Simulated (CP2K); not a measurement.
# CH7NOSi (SMILES OCN[SiH3]) at PBE/TZV2P-MOLOPT-PBE-GTH (core potential)

What is the energy change on altering one bond length of CH7NOSi at PBE/TZV2P-MOLOPT-PBE-GTH (core potential)? 

The results are computed with CP2K 2026.2.

## (1) Starting point

CH7NOSi: 11 atoms, total charge 0, spin state singlet. As SMILES, `OCN[SiH3]`. The shape is that of a PBE0-D4/def2-TZVP optimisation. This is one conformer, not always the lowest.

Bond lengths: O1–C2 1.405 Å, C2–N3 1.432 Å, N3–Si4 1.720 Å, O1–H5 0.962 Å, C2–H6 1.095 Å, C2–H7 1.100 Å, N3–H8 1.009 Å, Si4–H9 1.487 Å, Si4–H10 1.492 Å, Si4–H11 1.485 Å. Some angles: O1–C2–N3 112.6°, C2–N3–Si4 124.6°, O1–C2–H6 104.7°, O1–C2–H7 111.2°, N3–C2–H6 112.6°, N3–C2–H7 107.8°, C2–O1–H5 107.2°, C2–N3–H8 113.6°, Si4–N3–H8 119.4°, N3–Si4–H9 108.0°.

## (2) A single-point energy at PBE/TZV2P-MOLOPT-PBE-GTH (core potential)

File gas.inp:

```
&GLOBAL
   PROJECT_NAME gas
   RUN_TYPE ENERGY
   PRINT_LEVEL MEDIUM
&END GLOBAL

&FORCE_EVAL
   METHOD QS
   &DFT
      BASIS_SET_FILE_NAME BASIS_MOLOPT_UZH
      POTENTIAL_FILE_NAME POTENTIAL_UZH
      &QS
         METHOD GPW
         EPS_DEFAULT 1.0E-10
      &END QS
      &MGRID
         CUTOFF 400
         REL_CUTOFF 50
         NGRIDS 4
      &END MGRID
      &POISSON
         PERIODIC NONE
         POISSON_SOLVER MULTIPOLE
      &END POISSON
      &SCF
         SCF_GUESS ATOMIC
         EPS_SCF 1.0E-06
         MAX_SCF 30
         &OT
            MINIMIZER DIIS
            PRECONDITIONER FULL_SINGLE_INVERSE
         &END OT
         &OUTER_SCF
            EPS_SCF 1.0E-06
            MAX_SCF 8
         &END OUTER_SCF
      &END SCF
      &XC
         &XC_FUNCTIONAL PBE
         &END XC_FUNCTIONAL
      &END XC
      &PRINT
         &MOMENTS
            PERIODIC F
            REFERENCE COM
            MAX_MOMENT 1
         &END MOMENTS
         &MO_CUBES
            NLUMO 3
            NHOMO -1
            WRITE_CUBE F
         &END MO_CUBES
         &HIRSHFELD OFF
         &END HIRSHFELD
      &END PRINT
   &END DFT
   &SUBSYS
      ! vacuum box
      &CELL
         ABC 10.9 11.5 10.4
         PERIODIC NONE
      &END CELL
      &COORD
         O     -1.208000     1.808500    -0.668400
         C     -0.009800     1.197800    -0.260600
         N      0.021500    -0.204300    -0.552200
         Si     0.472500    -1.425900     0.571200
         H     -1.930700     1.291100    -0.299300
         H      0.776900     1.753100    -0.781300
         H      0.150800     1.320600     0.820400
         H      0.033200    -0.410500    -1.539700
         H     -0.212700    -1.140500     1.860100
         H      1.934400    -1.515500     0.858100
         H      0.037100    -2.731600     0.012700
      &END COORD
      &TOPOLOGY
         &CENTER_COORDINATES
         &END CENTER_COORDINATES
      &END TOPOLOGY
      &KIND O
         BASIS_SET TZV2P-MOLOPT-PBE-GTH-q6
         POTENTIAL GTH-PBE-q6
      &END KIND
      &KIND C
         BASIS_SET TZV2P-MOLOPT-PBE-GTH-q4
         POTENTIAL GTH-PBE-q4
      &END KIND
      &KIND N
         BASIS_SET TZV2P-MOLOPT-PBE-GTH-q5
         POTENTIAL GTH-PBE-q5
      &END KIND
      &KIND Si
         BASIS_SET TZV2P-MOLOPT-PBE-GTH-q4
         POTENTIAL GTH-PBE-q4
      &END KIND
      &KIND H
         BASIS_SET TZV2P-MOLOPT-PBE-GTH-q1
         POTENTIAL GTH-PBE-q1
      &END KIND
   &END SUBSYS
&END FORCE_EVAL
```

Run with:

```bash
OMP_NUM_THREADS=1 cp2k.psmp -i gas.inp > gas.out 2>&1
```

Log:

```text
CP2K| version string:                                       CP2K version 2026.2
[...]
 GLOBAL| Method name                                                        CP2K
[...]
 GLOBAL| Run type                                                         ENERGY
[...]
 DFT| Spin restricted Kohn-Sham (RKS) calculation                            RKS
 DFT| Multiplicity                                                             1
[...]
 DFT| Charge                                                                   0
[...]
 FUNCTIONAL| PBE:
 QS| Method:                                                                 GPW
[...]
 QS| Density cutoff [a.u.]:                                                200.0
[...]
 QS| Relative density cutoff [a.u.]:                                        25.0
[...]
                             - Atoms:                                         11
[...]
                             - Spherical basis functions:                    214
[...]
 Number of electrons:                                                         26
[...]
     1 OT DIIS     0.80E-01    3.1     0.10704422       -37.7398761340 -3.77E+01
[...]
    25 OT DIIS     0.80E-01    2.9     0.00000079       -39.7393407386 -3.75E-10
  *** SCF run converged in    25 steps ***
[...]
  Overlap energy of the core charge distribution:               0.00000070525525
  Self energy of the core charge distribution:                -99.82341472557522
  Core Hamiltonian energy:                                     29.25593822627063
  Hartree energy:                                              42.37799812833205
  Exchange-correlation energy:                                -11.54986307292797
  Total energy:                                               -39.73934073864527
[...]
                     Mulliken Population Analysis
 #  Atom  Element  Kind  Atomic population                           Net charge
       1     O        1          6.383334                             -0.383334
       2     C        2          3.319972                              0.680028
       3     N        3          5.453002                             -0.453002
       4     Si       4          3.534664                              0.465336
       5     H        5          0.926210                              0.073790
       6     H        5          1.024124                             -0.024124
       7     H        5          1.070157                             -0.070157
       8     H        5          0.987947                              0.012053
       9     H        5          1.102261                             -0.102261
      10     H        5          1.102804                             -0.102804
      11     H        5          1.095525                             -0.095525
 # Total charge                             26.000000                 -0.000000
[...]
  Dipole moment [Debye]
    X=  0.1993443E+00 Y= -0.7747958E+00 Z=  0.8303186E-02  Total=      0.8000722
[...]
 HOMO - LUMO gap [eV] :    5.351874
 ENERGY| Total FORCE_EVAL ( QS ) energy [hartree]            -39.739340738645268
[...]
```

Wall time 91 s (1 thread of Intel Xeon at 2.70GHz, shared host); peak memory 1 GiB.

## (3) The distorted shape at the same level

File gas.inp:

```
&GLOBAL
 PROJECT gas
 RUN_TYPE ENERGY
 PRINT_LEVEL MEDIUM
&END GLOBAL

&FORCE_EVAL
 METHOD Quickstep
 &DFT
  BASIS_SET_FILE_NAME BASIS_MOLOPT_UZH
  POTENTIAL_FILE_NAME POTENTIAL_UZH
  # Quickstep
  &QS
   METHOD GPW
   EPS_DEFAULT 1.0E-10
  &END QS
  &MGRID
   CUTOFF 400
   REL_CUTOFF 50
   NGRIDS 4
  &END MGRID
  # isolated system
  &POISSON
   PERIODIC NONE
   POISSON_SOLVER MULTIPOLE
  &END POISSON
  # self-consistent field
  &SCF
   SCF_GUESS ATOMIC
   EPS_SCF 1.0E-06
   MAX_SCF 150
   ADDED_MOS 3
   &DIAGONALIZATION
    ALGORITHM STANDARD
   &END DIAGONALIZATION
   &MIXING
    METHOD BROYDEN_MIXING
    ALPHA 0.3
    NBUFFER 4
   &END MIXING
  &END SCF
  # exchange and correlation
  &XC
   &XC_FUNCTIONAL PBE
   &END XC_FUNCTIONAL
  &END XC
  &PRINT
   &MOMENTS
    PERIODIC F
    REFERENCE COM
    MAX_MOMENT 1
   &END MOMENTS
   &MO ON
    ENERGIES T
    OCCUPATION_NUMBERS T
    NDIGITS 6
    &EACH
     QS_SCF 0
    &END EACH
    ADD_LAST NUMERIC
   &END MO
   &HIRSHFELD OFF
   &END HIRSHFELD
  &END PRINT
 &END DFT
 &SUBSYS
  # box in angstrom
  &CELL
   ABC 10.9 11.5 10.9
   PERIODIC NONE
  &END CELL
  &COORD
   UNIT bohr
   O     -2.2938441     3.6124005    -0.3300407
   C     -0.0295742     2.4583447     0.4405896
   N      0.0295742    -0.1912403    -0.1104545
   Si     0.8818407    -2.4997297     2.0124638
   H     -3.6595491     2.6346562     0.3674572
   H      1.4570733     3.5077096    -0.5433907
   H      0.2739158     2.6904031     2.4833836
   H      0.0627389    -0.7757326    -2.9096113
   H     -0.4129996    -1.9604019     4.4481318
   H      3.6444313    -2.6690492     2.5546263
   H      0.0590539    -4.9671451     0.9570518
  &END COORD
  &TOPOLOGY
   &CENTER_COORDINATES
   &END CENTER_COORDINATES
  &END TOPOLOGY
  &KIND O
   BASIS_SET TZV2P-MOLOPT-PBE-GTH-q6
   POTENTIAL GTH-PBE-q6
  &END KIND
  &KIND C
   BASIS_SET TZV2P-MOLOPT-PBE-GTH-q4
   POTENTIAL GTH-PBE-q4
  &END KIND
  &KIND N
   BASIS_SET TZV2P-MOLOPT-PBE-GTH-q5
   POTENTIAL GTH-PBE-q5
  &END KIND
  &KIND Si
   BASIS_SET TZV2P-MOLOPT-PBE-GTH-q4
   POTENTIAL GTH-PBE-q4
  &END KIND
  &KIND H
   BASIS_SET TZV2P-MOLOPT-PBE-GTH-q1
   POTENTIAL GTH-PBE-q1
  &END KIND
 &END SUBSYS
&END FORCE_EVAL
```

Run with:

```bash
OMP_NUM_THREADS=1 cp2k.psmp -i gas.inp -o gas.out
```

Log (excerpt; [...] marks lines left out):

```text
CP2K| version string:                                       CP2K version 2026.2
[...]
 GLOBAL| Method name                                                        CP2K
[...]
 GLOBAL| Run type                                                         ENERGY
[...]
 DFT| Spin restricted Kohn-Sham (RKS) calculation                            RKS
 DFT| Multiplicity                                                             1
[...]
 DFT| Charge                                                                   0
[...]
 FUNCTIONAL| PBE:
 QS| Method:                                                                 GPW
[...]
 QS| Density cutoff [a.u.]:                                                200.0
[...]
 QS| Relative density cutoff [a.u.]:                                        25.0
[...]
                             - Atoms:                                         11
[...]
                             - Spherical basis functions:                    214
[...]
 Number of electrons:                                                         26
[...]
     1 NoMix/Diag. 0.30E+00    3.0     0.86762551       -39.2347113185 -3.92E+01
[...]
    28 Broy./Diag. 0.30E+00    4.3     0.00000055       -39.6627855875 -8.90E-07
  *** SCF run converged in    28 steps ***
[...]
  Overlap energy of the core charge distribution:               0.00000059706357
  Self energy of the core charge distribution:                -99.82341472557522
  Core Hamiltonian energy:                                     28.87500084322390
  Hartree energy:                                              42.69146788501278
  Exchange-correlation energy:                                -11.40584018723851
  Total energy:                                               -39.66278558751348
[...]
                     Mulliken Population Analysis
 #  Atom  Element  Kind  Atomic population                           Net charge
       1     O        1          6.372557                             -0.372557
       2     C        2          3.278118                              0.721882
       3     N        3          5.686159                             -0.686159
       4     Si       4          3.545435                              0.454565
[...]
  Dipole moment [Debye]
    X=  0.1750663E+00 Y= -0.6228321E+00 Z=  0.2685400E-01  Total=      0.6475254
 ENERGY| Total FORCE_EVAL ( QS ) energy [hartree]            -39.662785587513476
[...]
```

Wall time 1.9 min (1 thread of Intel Xeon at 2.70GHz, shared host); peak memory 1.6 GiB.

## (4) What came out

Level: PBE/TZV2P-MOLOPT-PBE-GTH (core potential).

| quantity | value |
| --- | --- |
| first shape: total energy | -39.73934 Eh |
| first shape: dipole moment | 0.80 D |
| first shape: HOMO energy | -5.87 eV |
| first shape: LUMO energy | -0.52 eV |
| first shape: HOMO–LUMO gap | 5.35 eV |
| distorted shape: total energy | -39.66279 Eh |
| distorted shape: dipole moment | 0.65 D |
| distorted shape: HOMO energy | -5.75 eV |
| distorted shape: LUMO energy | -2.51 eV |
| distorted shape: HOMO–LUMO gap | 3.25 eV |
| energy change with the N3–H8 bond stretched from 1.009 to 1.513 Å | 2.083 eV |

**Reading.** One bond (distorted shape) is far stretched, which a spin-restricted single reference describes badly; a broken-symmetry solution may lie lower. With the N3–H8 bond stretched from 1.009 to 1.513 Å the energy rises by 2.08 eV (48 kcal/mol). The first shape isn't relaxed at this level, so the change isn't measured from a minimum. A restricted reference can't describe the breaking bond well at this length.
